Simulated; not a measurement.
# Te2Pb (fluorite type): optical response by level

Aim: the dielectric function of Te2Pb (fluorite type) in the independent-particle picture, and how it depends on the functional. Plan: optics with PBE on 6×6×6; optics with r2SCAN on 6×6×6; optics with LDA on 6×6×6.

Computed with an electronic-structure code (plane waves, PAW; no local fields, no excitons, unless a step's input says otherwise).

3 further runs of the same task are left out: 3 that didn't finish.

## Step 1: Starting point

It takes space group Fm-3m (No. 225, cubic). The conventional cell has a = 7.593 Å, b = 7.593 Å, c = 7.593 Å, α = 90.00°, β = 90.00°, γ = 90.00°. Pb (site symmetry m-3m) has 8 Te at 3.29 Å as nearest neighbours. Around Te (site symmetry -43m) lie 4 Pb at 3.29 Å.

Structure file:

```cif
data_structure
_symmetry_space_group_name_H-M 'P 1'
_symmetry_Int_Tables_number 1
_cell_length_a 5.3692
_cell_length_b 5.3692
_cell_length_c 5.3692
_cell_angle_alpha 60.000
_cell_angle_beta 60.000
_cell_angle_gamma 60.000
_cell_volume 109.45
loop_
_atom_site_label
_atom_site_type_symbol
_atom_site_fract_x
_atom_site_fract_y
_atom_site_fract_z
_atom_site_occupancy
Pb1 Pb 0.00000 0.00000 0.00000 1
Te1 Te 0.25000 0.25000 0.25000 1
Te2 Te 0.75000 0.75000 0.75000 1
```

The cell was relaxed beforehand with r2SCAN; those runs aren't shown. No run includes spin-orbit coupling, which matters for Pb, Te.

## Step 2: Optics, PBE

input.yaml reads:

```yaml
crystal:
  lattice:
    - [0.0, 3.7966139176, 3.7966139176]
    - [3.7966139176, 0.0, 3.7966139176]
    - [3.7966139176, 3.7966139176, 0.0]
  atoms:
    - { symbol: Pb, position: [0.0, 0.0, 0.0] }
    - { symbol: Te, position: [0.25, 0.25, 0.25] }
    - { symbol: Te, position: [0.75, 0.75, 0.75] }
kpoints:
  mp_grid: { grid: [6, 6, 6] }
hamiltonian:
  xc: pbe
scf:
  occupations: { method: fermi_dirac, width: 0.02 }
output:
  optics: { e_range: [0, 12], de: 0.05, sigma: 0.1, bands: auto }
```

Command:

```
dft run input.yaml --threads 4 --pin off --max-ram 3686MiB --backend cpu --events-out ev --progress --plain --runs-dir out
```

Log:

```text
Warning: RAYON_NUM_THREADS=4 ignored (pool sized by the plan → 4); use --threads N
Engine: dft, aarch64-unknown-linux-gnu
Pseudopotentials: kind: paw
Pseudopotential: Pb, paw, valence charge 14, recommended cutoff 420 eV (normal), Pb.paw
Pseudopotential: Te, paw, valence charge 16, recommended cutoff 420 eV (normal), Te.paw
Functional definition: PBE
  parameter kappa = 0.804
  parameter beta = 0.06672455060314922
  exchange = pbe_x(kappa = kappa, mu = beta*pi^2/3)
  correlation = pbe_c(beta = beta)
Crystal: 3 atoms, lattice volume = 109.451 Å³
Basis set: ecut = 420 eV, 2109 PW (Γ)
Bands: 28, of which v1, the nominal top of the filled ones, is band 23 counted from 1 (22 counted from 0)
Symmetry: 48 space group operations
Space group: Fm-3m (ITA 225), of the structure as read, at distance tolerance 4.8e-5 Å
k-points: 16 of 216
Non-local potential: Pb, projectors of the file, l = 0: 2, l = 1: 2, l = 2: 2, l = 3: 2
Non-local potential: Te, projectors of the file, l = 0: 2, l = 1: 2, l = 2: 2, l = 3: 2
PAW form: soft (Blöchl's): semilocal exchange-correlation on the pseudo side does not see the compensation charge
PAW one-centre angular grid: Pb, 590 points (default); XC on 64 Gauss nodes
PAW one-centre angular grid: Te, 590 points (default); XC on 64 Gauss nodes
Initial density: superposition of atomic densities (neutral atoms: chi_scale 0, normalization atom), corrected by the library's trained network
Initial wavefunctions: pseudopotential atomic-orbital guess
Functional: x = pbe(κ = 0.804, μ = 0.2195149727645171), c = pbe(β = 0.06672455060314922)
SCF iter   1: F=—  HF=-25866.114949 eV  |F-HF|=—  |Δ(HF+E_count)|=         —  Δρ=1.63e-3  dr2=4.25e-3  ethr=1.77e-3  ⟨swp⟩=7.8  Hψ=2093  notcnv=0
preconditioner: auto → Resta (q_TF=auto, 2.361 Å⁻¹)  ε∞=3.1  [insulator: Δε(μ)=0.129 eV  Ē_g=12.521 eV  σ=0.020 eV  W_gap=0.55  n_scr=26 (ndim 8)  ℏωp=18.1 eV  f_vac=0.084  D(μ)=0.87/eV (n_scr^D=0)  ε∞_Penn≈3.1]
SCF iter   2: F=—  HF=-25866.111745 eV  |F-HF|=—  |Δ(HF+E_count)|=   3.20e-3  Δρ=8.96e-4  dr2=6.97e-4  ethr=9.25e-6  ⟨swp⟩=2.2  Hψ=1021  notcnv=0  defer=6
SCF iter   3: F=—  HF=-25866.111786 eV  |F-HF|=—  |Δ(HF+E_count)|=   4.18e-5  Δρ=2.05e-4  dr2=4.44e-5  ethr=1.51e-6  ⟨swp⟩=3.0  Hψ=836  notcnv=0  defer=6
SCF iter   4: F=—  HF=-25866.111798 eV  |F-HF|=—  |Δ(HF+E_count)|=   1.20e-5  Δρ=7.06e-5  dr2=5.92e-6  ethr=9.65e-8  ⟨swp⟩=2.0  Hψ=568  notcnv=0  defer=6
SCF iter   5: F=—  HF=-25866.111803 eV  |F-HF|=—  |Δ(HF+E_count)|=   4.37e-6  Δρ=1.59e-5  dr2=4.61e-7  ethr=1.29e-8  ⟨swp⟩=2.0  Hψ=810  notcnv=0  defer=6
SCF iter   6: F=—  HF=-25866.111807 eV  |F-HF|=—  |Δ(HF+E_count)|=   3.85e-6  Δρ=3.21e-6  dr2=2.80e-8  ethr=1.00e-9  ⟨swp⟩=2.1  Hψ=809  notcnv=0  defer=6
SCF iter   7: F=—  HF=-25866.111807 eV  |F-HF|=—  |Δ(HF+E_count)|=   7.98e-8  Δρ=1.25e-6  dr2=1.68e-9  ethr=6.09e-11  ⟨swp⟩=2.1  Hψ=654  notcnv=0  defer=6
SCF iter   8: F=—  HF=-25866.111807 eV  |F-HF|=—  |Δ(HF+E_count)|=   1.72e-9  Δρ=2.72e-7  dr2=8.09e-11  ethr=3.66e-12  ⟨swp⟩=2.0  Hψ=648  notcnv=0  defer=6
SCF iter   9: F=-25866.111807 eV  HF=-25866.111807 eV  |F-HF|=1.09e-11  |Δ(HF+E_count)|=  2.62e-10  Δρ=7.80e-8  dr2=5.11e-12  ethr=1.00e-12  ⟨swp⟩=4.5  Hψ=1208  notcnv=0
SCF 1 converged in 9 iterations: F = -25866.111807 eV  dr2 = 5.11e-12
NSCF: frozen V_eff on 16 k-points
Optics k sum: 0 of 16 k-points
[...]
output.optics: what the bands over the 114 summed would add to eps1, eps2 and the energy-loss function is held between a lower and an upper bound (5 Lanczos steps). eps1, eps2 and their loss function (loss_summed_bands) are given on every row as the summed bands alone make them. Along an axis, on a row where the two bounds hold the loss function to about 1 % of the greater of itself and 0.5 % of |1/eps|, its cell (loss_completed) is given, with the completed eps1 and eps2 that it is formed of (a cell that is left empty reads nan in the table and null in the record). The two bounds hold it so along every axis on all 240 rows up to 12.000 eV. The run works to bound the rows up to 31.865 eV and no higher ones: a peak of the loss function over that energy may be left empty with no warning. To have the run work for it, set output.optics.bands.spectra_wanted_up_to to a higher energy. perfect_screening_sum, loss_f_sum_n_eff and, beside carriers, perfect_screening_limit are those of loss_summed_bands: over the bounded function the two sums would run over rows that are not all bounded, and lack what the bands left out lay past the top of the energy grid. Bounded is said of the bands left out alone, which are those that the basis at basis.ecutwfc holds: it says nothing of that cutoff, of the k-point mesh, of what the sum inside its cells errs by (eps2_relative_error), of the factors of all_electron_strengths, nor of how far the SCF is converged. The bands left out are taken at the k-points, and what their mean over the points' cells stands off that by is in neither bound: the run's estimate of it, which the test of a row counts in, is 0.01 % of |eps| at the most among the values given; where the mean stood off by over 0.5 % the points' spread read 0.1 to 3 times that
SCF converged after 9 iterations
Free energy (F): -25866.111807 eV
Harris-Foulkes:  -25866.111807 eV  (|F-HF|=1.09e-11)
Internal energy: -25866.110651 eV  (E = F + TS)
E sigma→0 (E₀):  -25866.111229 eV
Entropy (-TS):   -0.001155 eV (-0.385 meV/atom)
Fermi energy:    7.423604 eV
--- Per-component energies (eV) ---
  E_band       = -627.991570
  E_kinetic    = 646.802605
  E_local      = -3940.872367  (includes V_loc(G=0)·N_el)
  E_nonlocal   = -270.999551
  E_hartree    = 2183.676962
  E_xc         = -468.434198
  E_vxc        = -339.236664  (∫ρ·V_xc dr)
  E_paw        = -19728.037298  (= ΣΔE_a)
  E_vpaw       = -1091.038985  (= ΣTr[D̂ρ^β])
  E_aug_tail   = -0.000412  (compensation charges beyond the density's cutoff)
  E_ewald      = -4288.246393
  E_smearing   = -0.001155  (= −TS)
  E_closure    = -0.000000  (closes the sum)
  Σ components = -25866.111807   (vs F -25866.111807, Δ=0.00e0)
--- Band table (eV; the first three rows and the last of 16) ---
  k-point 0: bands = ["-29.0334", "-29.0334", "-29.0334", "-29.0326", "-29.0326", "-29.0299", "-29.0299", "-29.0299", "-29.0210", "-29.0210", "-9.0769", "-9.0769", "-9.0769", "-9.0487", "-9.0487", "-4.5505", "-1.9667", "1.5127", "5.2757", "5.2757", "5.2757", "6.3866", "6.3866", "6.3866", "9.3184", "9.3184", "9.3184", "12.7168"]
  k-point 1: bands = ["-29.0332", "-29.0332", "-29.0332", "-29.0318", "-29.0318", "-29.0302", "-29.0302", "-29.0302", "-29.0218", "-29.0218", "-9.0798", "-9.0757", "-9.0757", "-9.0487", "-9.0487", "-4.3867", "-2.0981", "1.1063", "5.0067", "5.1582", "5.1582", "6.3253", "6.3253", "7.2154", "9.5311", "9.5552", "9.5552", "13.3151"]
  k-point 2: bands = ["-29.0326", "-29.0325", "-29.0325", "-29.0308", "-29.0308", "-29.0308", "-29.0297", "-29.0297", "-29.0239", "-29.0239", "-9.0858", "-9.0734", "-9.0734", "-9.0486", "-9.0486", "-3.9175", "-2.5206", "0.4043", "4.9917", "4.9917", "5.1240", "6.1133", "6.1133", "7.6362", "10.3011", "10.3011", "11.0221", "13.8432"]
  k-point 15: bands = ["-29.0332", "-29.0322", "-29.0317", "-29.0316", "-29.0311", "-29.0311", "-29.0302", "-29.0292", "-29.0244", "-29.0225", "-9.0902", "-9.0752", "-9.0675", "-9.0505", "-9.0474", "-3.1508", "-2.7377", "-0.8903", "3.4848", "4.4569", "6.1432", "6.3334", "8.1296", "8.3511", "10.6487", "10.8709", "11.6015", "13.8386"]
```

Run time: 1.7 min. Hardware: 4 threads of Arm Neoverse V1, shared host; peak memory 1 GiB.

From the head of optics.tsv:

```
# eps2_relative_error = 0.0015
# drude_weight_relative_error = 0.0071
# drude_damping_ev = 0e0
# drude_plasma_energy_squared_ev2(xx yy zz xy xz yz) = 29.689759 29.689759 29.689759 0.000000 0.000000 -0.000000
# drude_plasma_energy_ev(xx yy zz) = 5.448831 5.448831 5.448831
# f_sum_n_eff(xx yy zz) = 48.351321 48.351321 48.351321 of n_electrons = 46.000000
# n_bands = 114
# n_bands_set_by = photon_energy
# valid_up_to_ev = 42.109333
```

The dielectric function from optics.tsv (isotropic), one row in 8 (narrow peaks fall between the rows):

```
E (eV)  ε₂ xx      ε₁ xx
  0.05  46.82  -11725.00
  0.45  69.53    -121.36
  0.85  12.86     -55.07
  1.25   2.43     -18.22
  1.65   4.90      -3.17
  2.05   7.38       0.28
  2.45   8.20       1.47
  2.85   6.41       2.63
  3.25   7.00       4.80
  3.65   8.53       7.33
  4.05  22.09       2.08
  4.45  10.29      -8.12
  4.85   6.97      -5.89
  5.25   4.56      -4.87
  5.65   3.10      -2.49
  6.05   5.70      -2.43
  6.45   3.37      -3.37
  6.85   2.31      -2.50
  7.25   1.82      -1.84
  7.65   1.78      -1.15
  8.05   1.90      -1.00
  8.45   1.94      -1.02
  8.85   1.71      -0.75
  9.25   1.70      -0.82
  9.65   1.53      -0.81
 10.05   1.31      -0.72
 10.45   1.24      -0.44
 10.85   1.31      -0.24
 11.25   1.64      -0.55
 11.65   0.91      -0.69
```

Tallest peaks of ε₂: 94.0 at 0.15 eV, 74.3 at 0.50 eV, 22.1 at 4.05 eV. The bands are partly filled, so the low end hangs on the mesh and the damping.

## Step 3: Optics, r2SCAN

Edit input.yaml of step 2 so:

```diff
@@ -12,3 +12,3 @@
 hamiltonian:
-  xc: pbe
+  xc: r2scan
 scf:
```

Command:

```
dft run input.yaml --threads 4 --pin off --max-ram 3686MiB --backend cpu --events-out ev --progress --plain --runs-dir out
```

Log:

```text
Warning: RAYON_NUM_THREADS=4 ignored (pool sized by the plan → 4); use --threads N
[... 2 set-up lines as earlier in the session ...]
Pseudopotential: Pb, paw, valence charge 14, recommended cutoff 500 eV (meta_gga), Pb.paw
Pseudopotential: Te, paw, valence charge 16, recommended cutoff 500 eV (meta_gga), Te.paw
Functional definition: r2SCAN
  parameter k0 = 0.174
  parameter k1 = 0.065
  parameter a1 = 4.9479
  exchange = r2scan_x(k0 = k0, k1 = k1, a1 = a1)
  correlation = r2scan_c
Crystal: 3 atoms, lattice volume = 109.451 Å³
Basis set: ecut = 500 eV, 2733 PW (Γ), exchange–correlation on 160×160×160 points (64 copies of the dense FFT grid, shifted against one another)
Bands: 28, of which v1, the nominal top of the filled ones, is band 23 counted from 1 (22 counted from 0)
[... 2 set-up lines as earlier in the session ...]
k-points: 16 of 216
[... 3 set-up lines as earlier in the session ...]
PAW frozen core: Pb, regenerated for the run's functional (the file was generated under x = pbe(κ = 0.804, μ = 0.2195149727645171), c = pbe(β = 0.06672455060314922))
PAW frozen core: Te, regenerated for the run's functional (the file was generated under x = pbe(κ = 0.804, μ = 0.2195149727645171), c = pbe(β = 0.06672455060314922))
PAW one-centre angular grid: Pb, 590 points (default); XC on 160 Gauss nodes
PAW one-centre angular grid: Te, 590 points (default); XC on 160 Gauss nodes
[... 2 set-up lines as earlier in the session ...]
Functional: x = r2scan, c = r2scan; τ floored in thin density (d = 2e-4 eV/Å³)
SCF iter   1: F=—  HF=-25910.263779 eV  |F-HF|=—  |Δ(HF+E_count)|=         —  Δρ=3.66e-3  dr2=1.48e-2  dr2_τ=6.57e-4  ethr=1.77e-3  ⟨swp⟩=7.6  Hψ=2160  notcnv=0
preconditioner: auto → Resta (q_TF=auto, 2.361 Å⁻¹)  ε∞=2.9  [insulator: Δε(μ)=0.150 eV  Ē_g=13.149 eV  σ=0.020 eV  W_gap=0.61  n_scr=26 (ndim 8)  ℏωp=18.1 eV  f_vac=0.086  D(μ)=0.99/eV (n_scr^D=0)  ε∞_Penn≈2.9]
SCF iter   2: F=—  HF=-25910.271010 eV  |F-HF|=—  |Δ(HF+E_count)|=   7.23e-3  Δρ=1.77e-3  dr2=4.86e-3  dr2_τ=1.11e-4  ethr=3.21e-5  ⟨swp⟩=2.5  Hψ=881  notcnv=0  defer=6
SCF iter   3: F=—  HF=-25910.271499 eV  |F-HF|=—  |Δ(HF+E_count)|=   4.90e-4  Δρ=4.34e-4  dr2=1.61e-4  dr2_τ=2.15e-5  ethr=1.06e-5  ⟨swp⟩=2.6  Hψ=705  notcnv=0  defer=6
SCF iter   4: F=—  HF=-25910.271622 eV  |F-HF|=—  |Δ(HF+E_count)|=   1.22e-4  Δρ=1.29e-4  dr2=1.04e-5  dr2_τ=3.96e-7  ethr=3.49e-7  ⟨swp⟩=2.0  Hψ=650  notcnv=0  defer=6
SCF iter   5: F=—  HF=-25910.271636 eV  |F-HF|=—  |Δ(HF+E_count)|=   1.43e-5  Δρ=2.41e-5  dr2=1.05e-6  dr2_τ=1.55e-8  ethr=2.27e-8  ⟨swp⟩=2.0  Hψ=570  notcnv=0  defer=6
SCF iter   6: F=—  HF=-25910.271635 eV  |F-HF|=—  |Δ(HF+E_count)|=   8.57e-7  Δρ=6.06e-6  dr2=3.13e-8  dr2_τ=1.36e-9  ethr=2.28e-9  ⟨swp⟩=2.5  Hψ=647  notcnv=0  defer=6
SCF iter   7: F=—  HF=-25910.271635 eV  |F-HF|=—  |Δ(HF+E_count)|=   4.26e-8  Δρ=1.69e-6  dr2=2.85e-9  dr2_τ=7.36e-11  ethr=6.80e-11  ⟨swp⟩=2.0  Hψ=810  notcnv=0  defer=6
SCF iter   8: F=—  HF=-25910.271635 eV  |F-HF|=—  |Δ(HF+E_count)|=  5.89e-10  Δρ=2.10e-7  dr2=8.24e-11  dr2_τ=7.34e-13  ethr=6.21e-12  ⟨swp⟩=2.0  Hψ=810  notcnv=0  defer=6
SCF iter   9: F=-25910.271635 eV  HF=-25910.271635 eV  |F-HF|=3.64e-12  |Δ(HF+E_count)|=  4.37e-11  Δρ=4.05e-8  dr2=2.86e-12  dr2_τ=3.83e-14  ethr=1.00e-12  ⟨swp⟩=4.8  Hψ=1179  notcnv=0
SCF 1 converged in 9 iterations: F = -25910.271635 eV  dr2 = 2.86e-12
NSCF: frozen V_eff on 16 k-points
Optics k sum: 0 of 16 k-points
[...]
output.optics: what the bands over the 114 summed would add to eps1, eps2 and the energy-loss function is held between a lower and an upper bound (5 Lanczos steps). eps1, eps2 and their loss function (loss_summed_bands) are given on every row as the summed bands alone make them. Along an axis, on a row where the two bounds hold the loss function to about 1 % of the greater of itself and 0.5 % of |1/eps|, its cell (loss_completed) is given, with the completed eps1 and eps2 that it is formed of (a cell that is left empty reads nan in the table and null in the record). The two bounds hold it so along every axis on all 240 rows up to 12.000 eV. The run works to bound the rows up to 31.865 eV and no higher ones: a peak of the loss function over that energy may be left empty with no warning. To have the run work for it, set output.optics.bands.spectra_wanted_up_to to a higher energy. perfect_screening_sum, loss_f_sum_n_eff and, beside carriers, perfect_screening_limit are those of loss_summed_bands: over the bounded function the two sums would run over rows that are not all bounded, and lack what the bands left out lay past the top of the energy grid. Bounded is said of the bands left out alone, which are those that the basis at basis.ecutwfc holds: it says nothing of that cutoff, of the k-point mesh, of what the sum inside its cells errs by (eps2_relative_error), of the factors of all_electron_strengths, nor of how far the SCF is converged. The bands left out are taken at the k-points, and what their mean over the points' cells stands off that by is in neither bound: the run's estimate of it, which the test of a row counts in, is 0.01 % of |eps| at the most among the values given; where the mean stood off by over 0.5 % the points' spread read 0.1 to 3 times that
SCF converged after 9 iterations
Free energy (F): -25910.271635 eV
Harris-Foulkes:  -25910.271635 eV  (|F-HF|=3.64e-12)
Internal energy: -25910.270294 eV  (E = F + TS)
E sigma→0 (E₀):  -25910.270965 eV
Entropy (-TS):   -0.001341 eV (-0.447 meV/atom)
Fermi energy:    7.240560 eV
--- Per-component energies (eV) ---
  E_band       = -661.819109
  E_kinetic    = 645.686434
  E_local      = -3942.084002  (includes V_loc(G=0)·N_el)
  E_nonlocal   = -270.349279
  E_hartree    = 2184.843984
  E_xc         = -437.450773
  E_vxc        = -366.784537  (∫ρ·V_xc dr)
  E_paw        = -19804.205416  (= ΣΔE_a)
  E_vpaw       = -1122.248955  (= ΣTr[D̂ρ^β])
  E_aug_tail   = -0.000064  (compensation charges beyond the density's cutoff)
  E_vtau       = 24.273291  (kinetic-family band-sum trace: ∫τ·v_τ [+ j·A + Jᵃ·Aᵃ] dr)
  E_ewald      = -4288.246393
  E_core_change = 1.535213  (= ΣΔE_core)
  E_smearing   = -0.001341  (= −TS)
  E_closure    = 0.000000  (closes the sum)
  Σ components = -25910.271635   (vs F -25910.271635, Δ=0.00e0)
--- Band table (eV; the first three rows and the last of 16) ---
  k-point 0: bands = ["-30.0381", "-30.0381", "-30.0381", "-30.0375", "-30.0375", "-30.0341", "-30.0341", "-30.0341", "-30.0241", "-30.0241", "-9.9213", "-9.9213", "-9.9213", "-9.8924", "-9.8924", "-5.1862", "-2.4095", "1.2616", "4.9842", "4.9842", "4.9842", "6.1866", "6.1866", "6.1866", "9.3538", "9.3538", "9.3538", "12.9871"]
  k-point 1: bands = ["-30.0379", "-30.0379", "-30.0379", "-30.0366", "-30.0366", "-30.0344", "-30.0344", "-30.0344", "-30.0250", "-30.0250", "-9.9245", "-9.9201", "-9.9201", "-9.8924", "-9.8924", "-5.0128", "-2.5543", "0.8217", "4.7389", "4.8767", "4.8767", "6.1073", "6.1073", "7.0199", "9.6096", "9.6096", "9.6113", "13.6062"]
  k-point 2: bands = ["-30.0372", "-30.0371", "-30.0371", "-30.0351", "-30.0351", "-30.0351", "-30.0341", "-30.0341", "-30.0274", "-30.0274", "-9.9310", "-9.9177", "-9.9177", "-9.8922", "-9.8922", "-4.5149", "-3.0167", "0.0721", "4.7227", "4.7227", "4.9011", "5.8738", "5.8738", "7.4707", "10.3891", "10.3891", "11.1770", "13.9162"]
  k-point 15: bands = ["-30.0379", "-30.0367", "-30.0361", "-30.0360", "-30.0357", "-30.0355", "-30.0345", "-30.0335", "-30.0280", "-30.0257", "-9.9357", "-9.9197", "-9.9114", "-9.8941", "-9.8911", "-3.6980", "-3.2518", "-1.3211", "3.1571", "4.1818", "5.9346", "6.1500", "7.9591", "8.1892", "10.7217", "11.0524", "11.7592", "14.0241"]
```

Wall time 2.2 min (4 threads of Arm Neoverse V1, shared host); peak memory 1.3 GiB.

optics.tsv begins:

```
# eps2_relative_error = 0.0016
# drude_weight_relative_error = 0.0089
# drude_damping_ev = 0e0
# drude_plasma_energy_squared_ev2(xx yy zz xy xz yz) = 30.238074 30.238074 30.238074 0.000000 -0.000000 0.000000
# drude_plasma_energy_ev(xx yy zz) = 5.498916 5.498916 5.498916
# f_sum_n_eff(xx yy zz) = 50.598372 50.598372 50.598372 of n_electrons = 46.000000
# n_bands = 114
# n_bands_set_by = photon_energy
# valid_up_to_ev = 44.057612
```

The dielectric function from optics.tsv (isotropic), one row in 15 (narrow peaks fall between the rows):

```csv
E (eV),ε₂ xx,ε₁ xx
0.05,46.29,-11944.00
0.80,17.10,-65.18
1.55,2.96,-7.83
2.30,6.46,2.60
3.05,5.76,2.95
3.80,7.20,5.64
4.55,16.50,-5.26
5.30,6.14,-5.23
6.05,3.12,-2.35
6.80,3.72,-3.07
7.55,1.93,-1.86
8.30,1.88,-0.87
9.05,1.75,-0.81
9.80,1.71,-0.64
10.55,1.40,-0.56
11.30,1.44,-0.32
```

Tallest peaks of ε₂: 97.0 at 0.15 eV, 71.9 at 0.50 eV, 20.0 at 4.35 eV. The bands are partly filled, so the low end hangs on the mesh and the damping.

[end of part 1 of 2]
